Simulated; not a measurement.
# Li3C4: a trial structure relaxed, part 3 of 4

The task: take a trial cell of Li3C4 to zero force and stress.

DFT PBE, scalar-relativistic, plane waves, PAW. Earlier steps stand in the parts before.

## (6) Final relaxation

The end of the coarse run is made exact in the group found at a tolerance of 0.06 Å and reduced to its primitive cell.

File input.yaml:

```yaml
crystal:
  lattice:
    - [4.2319689801, 0.0, 0.0]
    - [-2.1159844901, 3.6649926448, 0.0]
    - [0.0, 0.0, 6.0736081758]
  atoms:
    - { symbol: Li, position: [0.6666666667, 0.3333333333, 0.5] }
    - { symbol: Li, position: [0.3333333333, 0.6666666667, 0.5] }
    - { symbol: Li, position: [0.0, 0.0, 0.5] }
    - { symbol: C, position: [0.6666666667, 0.3333333333, 0.2176976503] }
    - { symbol: C, position: [0.6666666667, 0.3333333333, 0.7823023497] }
    - { symbol: C, position: [0.6666666667, 0.3333333333, 0.0] }
    - { symbol: C, position: [0.0, 0.0, 0.0], spin: 0.92 }
basis:
  ecutwfc: 420
kpoints:
  mp_grid: { grid: [12, 12, 6] }
hamiltonian:
  xc: pbe
scf:
  occupations: { method: gaussian, width: 0.1 }
output:
  forces: true
  stress: true
  eigenvalues: true
  populations: true
magnetization:
  spin_polarized: true
relax:
  adjacent_minimum: "off"
  f_tol: 0.01
  max_steps: 80
  cell: { stress_tol: 0.05 }
```

The run is started by

```
$ dft run input.yaml --threads 1 --pin off --max-ram 2560MiB --backend cpu --events-out ev --progress --plain --runs-dir out
```

Standard output:

```text
Warning: RAYON_NUM_THREADS=1 ignored (pool sized by the plan → 1); use --threads N
Engine: dft, aarch64-unknown-linux-gnu
Pseudopotentials: kind: paw
Pseudopotential: Li, paw, valence charge 3, recommended cutoff 420 eV (normal), Li.paw
Pseudopotential: C, paw, valence charge 4, recommended cutoff 420 eV (normal), C.paw
Functional definition: PBE
  parameter kappa = 0.804
  parameter beta = 0.06672455060314922
  exchange = pbe_x(kappa = kappa, mu = beta*pi^2/3)
  correlation = pbe_c(beta = beta)
Crystal: 7 atoms, lattice volume = 94.202 Å³
Basis set: ecut = 420 eV, 1875 PW (Γ), exchange–correlation on 60×60×90 points (8 copies of the dense FFT grid, shifted against one another)
Bands: 20, of which v1, the nominal top of the filled ones, is band 13 counted from 1 (12 counted from 0)
Symmetry: 12 space group operations
Space group: P-6m2 (ITA 187), of the structure as read, at distance tolerance 4.6e-5 Å
Magnetic group: BNS 187.209 (UNI 1439), of the structure as read, at distance tolerance 4.6e-5 Å
k-points: 76 of 864 (time reversal used)
Non-local potential: Li, projectors of the file, l = 0: 3, l = 1: 2, l = 2: 1
Non-local potential: C, projectors of the file, l = 0: 2, l = 1: 2, l = 2: 1
PAW form: soft (Blöchl's): semilocal exchange-correlation on the pseudo side does not see the compensation charge
PAW one-centre angular grid: Li, 110 points (default); XC on 64 Gauss nodes
PAW one-centre angular grid: C, 110 points (default); XC on 64 Gauss nodes
Initial density: superposition of atomic densities (chi_scale 0.1, normalization cell, long waves kept (reshape's long-wave potential 0.54 eV rms))
Starting moments: Σ|m| = 0.92 μB on 1 of 7 sites
Initial wavefunctions: pseudopotential atomic-orbital guess
Functional: x = pbe(κ = 0.804, μ = 0.2195149727645171), c = pbe(β = 0.06672455060314922)
SCF iter   1: F=—  HF=-1614.475239 eV  |F-HF|=—  |Δ(HF+E_count)|=         —  Δρ=7.08e-2 (↑7.08e-2 ↓4.96e-2)  dr2=3.96e1  dr2_m=2.42e-1  M=0.071 μB ∫|m|=0.131 μB  β_m=0.30  ethr=3.10e-3  ⟨swp⟩=6.0  Hψ=16015  notcnv=0  defer=11
preconditioner: auto → Kerker (q_TF=auto, 2.187 Å⁻¹)  [metal: Δε(μ)=0.004 eV  Ē_g=9.233 eV  σ=0.100 eV  W_gap=0.02  n_scr=22 (ndim 8)  ℏωp=16.7 eV  f_vac=0.000  D(μ)=2.06/eV (n_scr^D=8)]
spin=Collinear: Kerker preconditioning applied to the charge; magnetization (m = ρ↑ − ρ↓) channel mixes plain (no charge-response kernel on spin).
SCF iter   2: F=—  HF=-1609.176764 eV  |F-HF|=—  |Δ(HF+E_count)|=    5.30e0  Δρ=4.51e-2 (↑4.51e-2 ↓3.21e-2)  dr2=2.01e1  dr2_m=9.48e-2  M=0.083 μB ∫|m|=0.227 μB  β_m=0.30  ethr=3.10e-3  ⟨swp⟩=2.1  Hψ=6462  notcnv=0  defer=256
SCF iter   3: F=—  HF=-1607.749574 eV  |F-HF|=—  |Δ(HF+E_count)|=    1.43e0  Δρ=6.38e-2 (↑6.38e-2 ↓5.65e-2)  dr2=2.26e1  dr2_m=2.46e-2  M=0.579 μB ∫|m|=0.599 μB  β_m=1.00  ethr=3.10e-3  ⟨swp⟩=3.1  Hψ=7100  notcnv=0  defer=262
SCF iter   4: F=—  HF=-1606.814776 eV  |F-HF|=—  |Δ(HF+E_count)|=   9.35e-1  Δρ=2.92e-2 (↑2.92e-2 ↓2.14e-2)  dr2=9.37e0  dr2_m=3.01e-2  M=0.099 μB ∫|m|=0.211 μB  β_m=0.30  ethr=3.10e-3  ⟨swp⟩=3.0  Hψ=6874  notcnv=0  defer=257
SCF iter   5: F=—  HF=-1605.366784 eV  |F-HF|=—  |Δ(HF+E_count)|=    1.45e0  Δρ=1.66e-2 (↑1.66e-2 ↓6.68e-3)  dr2=4.11e-1  dr2_m=7.90e-2  M=0.767 μB ∫|m|=0.784 μB  β_m=1.00  ethr=3.10e-3  ⟨swp⟩=2.1  Hψ=6458  notcnv=0  defer=254
SCF iter   6: F=—  HF=-1605.415512 eV  |F-HF|=—  |Δ(HF+E_count)|=   4.87e-2  Δρ=9.40e-3 (↑9.40e-3 ↓5.05e-3)  dr2=1.12e-1  dr2_m=3.00e-2  M=0.956 μB ∫|m|=1.022 μB  β_m=1.00  ethr=1.65e-3  ⟨swp⟩=2.1  Hψ=4904  notcnv=0  defer=241
SCF iter   7: F=—  HF=-1605.456512 eV  |F-HF|=—  |Δ(HF+E_count)|=   4.10e-2  Δρ=3.76e-3 (↑3.76e-3 ↓3.54e-3)  dr2=9.68e-2  dr2_m=8.76e-4  M=0.938 μB ∫|m|=1.090 μB  β_m=1.00  ethr=4.46e-4  ⟨swp⟩=2.0  Hψ=4836  notcnv=0  defer=241
SCF iter   8: F=—  HF=-1605.454184 eV  |F-HF|=—  |Δ(HF+E_count)|=   2.33e-3  Δρ=3.45e-3 (↑2.32e-3 ↓3.45e-3)  dr2=5.19e-2  dr2_m=4.94e-4  M=0.949 μB ∫|m|=1.147 μB  β_m=1.00  ethr=3.87e-4  ⟨swp⟩=1.0  Hψ=3319  notcnv=0  defer=241
SCF iter   9: F=—  HF=-1605.459124 eV  |F-HF|=—  |Δ(HF+E_count)|=   4.94e-3  Δρ=2.90e-3 (↑2.90e-3 ↓1.23e-3)  dr2=1.28e-2  dr2_m=2.70e-3  M=1.000 μB ∫|m|=1.227 μB  β_m=1.00  ethr=2.08e-4  ⟨swp⟩=1.9  Hψ=3280  notcnv=0  defer=241
SCF iter  10: F=—  HF=-1605.462337 eV  |F-HF|=—  |Δ(HF+E_count)|=   3.21e-3  Δρ=1.41e-3 (↑1.41e-3 ↓4.78e-4)  dr2=3.92e-3  dr2_m=5.13e-4  M=1.005 μB ∫|m|=1.265 μB  β_m=1.00  ethr=5.12e-5  ⟨swp⟩=1.5  Hψ=3825  notcnv=0  defer=239
SCF iter  11: F=—  HF=-1605.464448 eV  |F-HF|=—  |Δ(HF+E_count)|=   2.11e-3  Δρ=9.24e-4 (↑9.24e-4 ↓2.93e-4)  dr2=1.97e-3  dr2_m=1.70e-4  M=1.002 μB ∫|m|=1.288 μB  β_m=0.30  ethr=1.57e-5  ⟨swp⟩=1.7  Hψ=3872  notcnv=0  defer=239
Mixer restart at iter 11: flushing history
spin-set hold released at iteration 11 (site moments contracting): the magnetisation degrees of freedom join the quasi-Newton model from the next iteration; the mixer history was flushed
SCF iter  12: F=—  HF=-1605.465042 eV  |F-HF|=—  |Δ(HF+E_count)|=   5.94e-4  Δρ=3.74e-4 (↑3.53e-4 ↓3.74e-4)  dr2=1.86e-4  dr2_m=8.25e-5  M=0.996 μB ∫|m|=1.290 μB  β_m=0.44  ethr=7.89e-6  ⟨swp⟩=1.1  Hψ=2826  notcnv=0  defer=238
SCF iter  13: F=—  HF=-1605.465736 eV  |F-HF|=—  |Δ(HF+E_count)|=   6.94e-4  Δρ=3.34e-4 (↑3.34e-4 ↓2.13e-4)  dr2=6.76e-5  dr2_m=5.74e-5  M=0.994 μB ∫|m|=1.300 μB  β_m=0.54  ethr=7.45e-7  ⟨swp⟩=2.0  Hψ=4052  notcnv=0  defer=237
SCF iter  14: F=—  HF=-1605.466042 eV  |F-HF|=—  |Δ(HF+E_count)|=   3.06e-4  Δρ=2.01e-4 (↑1.78e-4 ↓2.01e-4)  dr2=5.89e-6  dr2_m=3.05e-5  M=0.991 μB ∫|m|=1.311 μB  β_m=0.77  ethr=2.71e-7  ⟨swp⟩=2.0  Hψ=4142  notcnv=0  defer=237
SCF iter  15: F=—  HF=-1605.466122 eV  |F-HF|=—  |Δ(HF+E_count)|=   7.95e-5  Δρ=1.18e-4 (↑1.18e-4 ↓1.12e-4)  dr2=1.94e-6  dr2_m=1.12e-5  M=0.989 μB ∫|m|=1.325 μB  β_m=0.89  ethr=2.36e-8  ⟨swp⟩=3.2  Hψ=5059  notcnv=0  defer=237
SCF iter  16: F=—  HF=-1605.466164 eV  |F-HF|=—  |Δ(HF+E_count)|=   4.25e-5  Δρ=2.74e-5 (↑2.45e-5 ↓2.74e-5)  dr2=9.15e-7  dr2_m=4.22e-7  M=0.986 μB ∫|m|=1.342 μB  β_m=0.92  ethr=7.75e-9  ⟨swp⟩=3.1  Hψ=5816  notcnv=0  defer=237
SCF iter  17: F=—  HF=-1605.466165 eV  |F-HF|=—  |Δ(HF+E_count)|=   1.33e-6  Δρ=9.30e-6 (↑9.30e-6 ↓8.73e-6)  dr2=1.06e-7  dr2_m=5.72e-8  M=0.986 μB ∫|m|=1.344 μB  β_m=0.96  ethr=3.66e-9  ⟨swp⟩=2.1  Hψ=4337  notcnv=0  defer=236
SCF iter  18: F=—  HF=-1605.466166 eV  |F-HF|=—  |Δ(HF+E_count)|=   3.25e-7  Δρ=4.17e-6 (↑3.28e-6 ↓4.17e-6)  dr2=2.17e-8  dr2_m=9.35e-9  M=0.986 μB ∫|m|=1.344 μB  β_m=0.98  ethr=4.00e-10  ⟨swp⟩=9.9  Hψ=14542  notcnv=0
iter 19 did not close the SCF: its close was put off until two iterations running show no level that it waits for move by more than its bar (scf_convergence_deferred on its scf_iter line)
SCF iter  19: F=-1605.466166 eV  HF=-1605.466166 eV  |F-HF|=1.07e-9  |Δ(HF+E_count)|=   4.13e-8  Δρ=7.28e-7 (↑7.21e-7 ↓7.28e-7)  dr2=8.97e-10  dr2_m=3.40e-10  M=0.986 μB ∫|m|=1.345 μB  β_m=0.99  ethr=8.66e-11  ⟨swp⟩=4.2  Hψ=8227  notcnv=0
SCF iter  20: F=-1605.466166 eV  HF=-1605.466166 eV  |F-HF|=3.98e-11  |Δ(HF+E_count)|=   2.27e-9  Δρ=1.78e-7 (↑1.78e-7 ↓1.78e-7)  dr2=1.88e-10  dr2_m=1.26e-11  M=0.986 μB ∫|m|=1.345 μB  ethr=3.59e-12  ⟨swp⟩=1.3  Hψ=8092  notcnv=0
SCF 1 converged in 20 iterations: F = -1605.466166 eV  dr2 = 1.88e-10
relax step   1: F+E_penalty+E_count = -1605.46616586 eV  Δ(F+E_penalty+E_count) = +0.000e0 eV  max|allowed force component| = 2.878e-1 eV/Å  Δτ_max = 0.0000 Å  P = +0.598 GPa  Ω = 94.202 Å³  (20 SCF iters, dr2 threshold 1.00e-7 eV, accepted)
[... from here on, the SCF cycles and remarks between the steps are left out ...]
relax step   2: F+E_penalty+E_count = -1605.49864383 eV  Δ(F+E_penalty+E_count) = -3.248e-2 eV  max|allowed force component| = 2.771e-1 eV/Å  Δτ_max = 0.0011 Å  P = +0.408 GPa  Ω = 97.431 Å³  energy of the carried Pulay correction = -3.991e-3 eV  (11 SCF iters, dr2 threshold 7.00e-7 eV, accepted)
relax step   3: F+E_penalty+E_count = -1605.51003968 eV  Δ(F+E_penalty+E_count) = -1.140e-2 eV  max|allowed force component| = 6.996e-3 eV/Å  Δτ_max = 0.0056 Å  P = +0.347 GPa  Ω = 101.243 Å³  energy of the carried Pulay correction = -8.534e-3 eV  (11 SCF iters, dr2 threshold 7.00e-7 eV, accepted)
relax step   4: F+E_penalty+E_count = -1605.50970964 eV  Δ(F+E_penalty+E_count) = +3.300e-4 eV  max|allowed force component| = 8.326e-2 eV/Å  Δτ_max = 0.0006 Å  P = -0.024 GPa  Ω = 102.139 Å³  energy of the carried Pulay correction = -9.576e-3 eV  (7 SCF iters, dr2 threshold 7.00e-7 eV, accepted)
relax step   5: F+E_penalty+E_count = -1605.50978376 eV  Δ(F+E_penalty+E_count) = -7.412e-5 eV  max|allowed force component| = 5.509e-3 eV/Å  Δτ_max = 0.0016 Å  P = +0.005 GPa  Ω = 102.182 Å³  energy of the carried Pulay correction = -9.626e-3 eV  (5 SCF iters, dr2 threshold 4.33e-7 eV, accepted)
relax step   6: F+E_penalty+E_count = -1605.52609573 eV  Δ(F+E_penalty+E_count) = -1.631e-2 eV  max|allowed force component| = 1.198e-3 eV/Å  Δτ_max = 0.0000 Å  P = +0.208 GPa  Ω = 102.182 Å³  stress off target by 2.69e-1 GPa  SCF on the basis re-selected at this cell (its energy is not comparable with the rows above)  (12 SCF iters)
relax step   7: F+E_penalty+E_count = -1605.52568900 eV  Δ(F+E_penalty+E_count) = +4.067e-4 eV  max|allowed force component| = 1.387e-3 eV/Å  Δτ_max = 0.0013 Å  P = +0.039 GPa  Ω = 103.483 Å³  energy of the carried Pulay correction = -1.651e-3 eV  (9 SCF iters, dr2 threshold 1.81e-7 eV, accepted)
relax step   8: F+E_penalty+E_count = -1605.52537471 eV  Δ(F+E_penalty+E_count) = +3.143e-4 eV  max|allowed force component| = 2.027e-3 eV/Å  Δτ_max = 0.0002 Å  P = +0.002 GPa  Ω = 103.756 Å³  energy of the carried Pulay correction = -2.011e-3 eV  (8 SCF iters, dr2 threshold 6.31e-9 eV, accepted)
relax step   9: F+E_penalty+E_count = -1605.52743017 eV  Δ(F+E_penalty+E_count) = -2.055e-3 eV  max|allowed force component| = 2.579e-3 eV/Å  Δτ_max = 0.0000 Å  P = +0.012 GPa  Ω = 103.756 Å³  stress off target by 2.07e-2 GPa  SCF on the basis re-selected at this cell (its energy is not comparable with the rows above)  (7 SCF iters)
basis re-selected at this cell: Δ(F+E_penalty+E_count) = -2.055e-3 eV, ΔP = +0.010 GPa vs the last step (what re-selecting the basis moved, of the pressure what is left beyond the Pulay correction that the steps carried, after the strain that the cell walked since its last selection, with what the two solves' SCF thresholds leave and, on support functions, any second-order correction that the steps lacked; it is no measure of the basis error at this ecutwfc). This SCF's stress stands 2.07e-2 GPa from its target on what of the cell is left free (relax.cell.stress_tol is 5.00e-2 GPa) and its largest allowed force component is 2.58e-3 eV/Å (relax.f_tol is 1.00e-2 eV/Å): within both
SCF converged after 7 iterations
Magnetization: 1.0839 μB (13.0419 up, 11.9581 down)
Absolute magnetization: 1.5680 μB (∫|ρ↑−ρ↓|, with the PAW one-centre terms)
Spin contamination: 0.1649 ħ² per cell (⟨S²⟩ above its minimum at these occupations)
Per-site moments (μB) at R_I (Å): [(0.0028675812896339185, 0.7103309289882832), (0.012774287018349085, 1.0586521897020682), (0.008444816205470105, 1.0586521897020682), (-0.03220944575530083, 0.5402045943778607), (-0.03220944575530077, 0.5402045943778604), (-0.007520847436360744, 0.5402045943778604), (1.008498621840529, 1.0586521897020682)]
Free energy (F): -1605.527430 eV
Harris-Foulkes:  -1605.527430 eV  (|F-HF|=5.68e-12)
Internal energy: -1605.517675 eV  (E = F + TS)
E sigma→0 (E₀):  -1605.522553 eV
Entropy (-TS):   -0.009755 eV (-1.394 meV/atom)
Fermi energy:    2.241879 eV
--- Per-component energies (eV) ---
  E_band       = -336.083239
  E_kinetic    = 395.390426
  E_local      = -1038.264441  (includes V_loc(G=0)·N_el)
  E_nonlocal   = 14.106663
  E_hartree    = 309.749904
  E_xc         = -214.773113
  E_vxc        = -266.380335  (∫ρ·V_xc dr)
  E_paw        = -456.736107  (= ΣΔE_a)
  E_vpaw       = -60.435369  (= ΣTr[D̂ρ^β])
  E_aug_tail   = 0.000059  (compensation charges beyond the density's cutoff)
  E_ewald      = -614.991066
  E_smearing   = -0.009755  (= −TS)
  E_closure    = -0.000000  (closes the sum)
  Σ components = -1605.527430   (vs F -1605.527430, Δ=0.00e0)
--- Forces (eV/Å), atoms counted from 1 ---
  atom   1  Li    -0.00000000     0.00000000    -0.00000000
  atom   2  Li    -0.00000000     0.00000000    -0.00000000
  atom   3  Li     0.00000000    -0.00000000     0.00000000
  atom   4  C     -0.00000000     0.00000000    -0.00257935
  atom   5  C     -0.00000000     0.00000000     0.00257935
  atom   6  C      0.00000000    -0.00000000     0.00000000
  atom   7  C     -0.00000000     0.00000000    -0.00000000
  max |Σ_I F_I| component: 8.56e-17 eV/Å
--- Stress (GPa, compression-positive) ---
        0.020719       0.000000      -0.000000
        0.000000       0.020719      -0.000000
       -0.000000      -0.000000      -0.005726
  P = ⅓ Tr σ = 0.0119 GPa (0.119 kbar)
--- Band table (eV; the first three rows and the last of 152) ---
  k-point 0 ↑: bands = ["-45.8616", "-45.6580", "-42.2518", "-12.9255", "-9.6754", "-6.7437", "-2.9538", "-1.9643", "-1.9137", "-1.9137", "1.4491", "1.9429", "1.9429", "2.6496", "2.6496", "3.7249", "5.2996", "5.2996", "5.8669", "5.8669"]
  k-point 1 ↑: bands = ["-45.8616", "-45.6580", "-42.2518", "-12.9273", "-9.6698", "-6.7440", "-2.9297", "-2.0315", "-1.8921", "-1.8921", "1.4867", "1.9475", "1.9475", "2.4220", "2.4220", "3.8468", "5.7289", "5.7289", "5.8641", "5.8641"]
  k-point 2 ↑: bands = ["-45.8616", "-45.6580", "-42.2518", "-12.9309", "-9.6585", "-6.7446", "-2.8667", "-2.1790", "-1.8472", "-1.8472", "1.5640", "1.9261", "1.9261", "2.1008", "2.1008", "4.1283", "5.7270", "5.7270", "6.3144", "6.8577"]
  k-point 75 ↓: bands = ["-45.8414", "-45.6552", "-42.2437", "-12.8035", "-9.6808", "-5.9339", "-2.6415", "-2.4334", "-1.6410", "-0.5860", "-0.3169", "0.2700", "3.5406", "3.5759", "4.6478", "5.3410", "5.3473", "5.4154", "5.9170", "5.9697"]
--- Relaxed structure (7 steps of the walk, 7 accepted, 2 SCFs on fresh bases) ---
  F+E_penalty+E_count = -1605.52743017 eV   max|allowed force component| = 2.579e-3 eV/Å   (the final SCF, on the basis selected at the relaxed cell)
  cell:  # Å, volume = 103.7559 Å³
    - [4.445186376019461, 3.0321603663720256e-11, 0.0]
    - [-2.22259318803599, 3.849644326174179, 0.0]
    - [0.0, 0.0, 6.063202537532819]
  atoms:
    - { symbol: Li, position: [0.6666666666666666, 0.3333333333333335, 0.5000000000000001] }
    - { symbol: Li, position: [0.33333333333333337, 0.6666666666666669, 0.5000000000000001] }
    - { symbol: Li, position: [2.2657612751738457e-18, 5.286776307823468e-17, 0.5000000000000001] }
    - { symbol: C, position: [0.6666666666666666, 0.3333333333333335, 0.21598930389588547] }
    - { symbol: C, position: [0.6666666666666666, 0.3333333333333335, 0.7840106961041146] }
    - { symbol: C, position: [0.6666666666666666, 0.3333333333333335, -7.650445344396217e-21] }
    - { symbol: C, position: [2.2657612751738457e-18, 5.286776307823466e-17, -7.650445344396217e-21] }
--- Löwdin populations: 7 sites ---
  site symbol       q [e]    m [muB]
     0     Li      2.4294     0.0051
     1     Li      2.4078     0.0375
     2     Li      2.3646     0.0010
     3      C      4.6771    -0.1292
     4      C      4.6771    -0.1292
     5      C      3.8706    -0.0260
     6      C      4.1472     1.3087
  spilling = 0.017045 (of n_electrons = 25.000000)
```

Run time: 4.7 min. Hardware: 1 thread of Arm Neoverse V2, shared host; peak memory 0.53 GiB.

The steps of the relaxation:

```csv
step,E - E(step 1) (eV/cell),largest force component (eV/Å),pressure (GPa),volume (Å³)
1,0.0000,0.2878,0.60,94.20
2,-0.0325,0.2771,0.41,97.43
3,-0.0439,0.0070,0.35,101.24
4,-0.0435,0.0833,-0.02,102.14
5,-0.0436,0.0055,0.00,102.18
6,-0.0599,0.0012,0.21,102.18
7,-0.0595,0.0014,0.04,103.48
8,-0.0592,0.0020,0.00,103.76
9,-0.0613,0.0026,0.01,103.76
```

Step 1 is the start. Steps 6, 9 each repeat the geometry before them on a plane-wave basis chosen anew, so the energy can jump there without any move.

|  | before | after | change |
| --- | --- | --- | --- |
| a (Å) | 4.232 | 4.445 | +5.0 % |
| b (Å) | 4.232 | 4.445 | +5.0 % |
| c (Å) | 6.074 | 6.063 | -0.2 % |
| volume (Å³/atom) | 13.46 | 14.82 | +10.1 % |
| shortest distance (Å) | 1.322 | 1.310 | -1.0 % |
| space group (0.01 Å) | P-6m2 | P-6m2 | same |

The run keeps the 12 symmetry operations of the start, so it could not have lowered the symmetry.

By site:

| atom | moment in the atom's sphere (μB) | Löwdin electrons |
| --- | --- | --- |
| Li1 | 0.00 | 2.43 |
| Li2 | 0.01 | 2.41 |
| Li3 | 0.01 | 2.36 |
| C4 | -0.03 | 4.68 |
| C5 | -0.03 | 4.68 |
| C6 | -0.01 | 3.87 |
| C7 | 1.01 | 4.15 |

The Löwdin counts miss 0.43 of the 25 electrons, which the atomic orbitals do not span, so they are no charges.

## (7) A run with other settings

File input.yaml:

```yaml
crystal:
  lattice:
    - [4.445186376, 0.0, 0.0]
    - [-2.222593188, 3.8496443262, 0.0]
    - [0.0, 0.0, 6.0632025375]
  atoms:
    - { symbol: Li, position: [0.6666666667, 0.3333333333, 0.5] }
    - { symbol: Li, position: [0.3333333333, 0.6666666667, 0.5] }
    - { symbol: Li, position: [0.0, 0.0, 0.5] }
    - { symbol: C, position: [0.6666666667, 0.3333333333, 0.2159893039] }
    - { symbol: C, position: [0.6666666667, 0.3333333333, 0.7840106961] }
    - { symbol: C, position: [0.6666666667, 0.3333333333, 0.0] }
    - { symbol: C, position: [0.0, 0.0, 0.0], spin: 0.92 }
basis:
  ecutwfc: 420
kpoints:
  mp_grid: { grid: [12, 12, 6] }
hamiltonian:
  xcs: pbe
scf:
  occupations: { method: gaussian, width: 0.1 }
  max_iter: 50
output:
  forces: true
  eigenvalues: true
  stress: true
magnetization:
  spin_polarized: true
```

The run is started by

```
$ dft run input.yaml --threads 1 --pin off --max-ram 2560MiB --backend cpu --events-out ev --progress --plain --runs-dir out
```

Standard output:

```text
Error: YAML parse error: error: line 19 column 3: unknown field `xcs`, expected one of xc, dispersion, noncollinear_xc, pseudopotentials, hubbard, deformation_potential_offset, integrals
  --> <input>:19:3
   |
17 |   mp_grid: { grid: [12, 12, 6] }
18 | hamiltonian:
19 |   xcs: pbe
   |   ^ unknown field `xcs`, expected one of xc, dispersion, noncollinear_xc, pseudopotentials, hubbard, deformation_potential_offset, integrals
20 | scf:
21 |   occupations: { method: gaussian, width: 0.1 }
   |
```

Run time: 0.02 s. Hardware: 1 thread of Arm Neoverse V2, shared host; peak memory 0.021 GiB.

## (8) Reading the log

Nothing was computed: the input was turned down at the start. The line that matters: «line 19 column 3: unknown field `xcs`, expected one of xc, dispersion, noncollinear_xc, pseudopotentials, hubbard, deformation_potential_offset, ...»

In the input, hamiltonian.xcs is pbe. One keyword is written wrongly, so the input can't be read.

The cure: correct the name of the key.

(Part 3 of 4 ends here.)
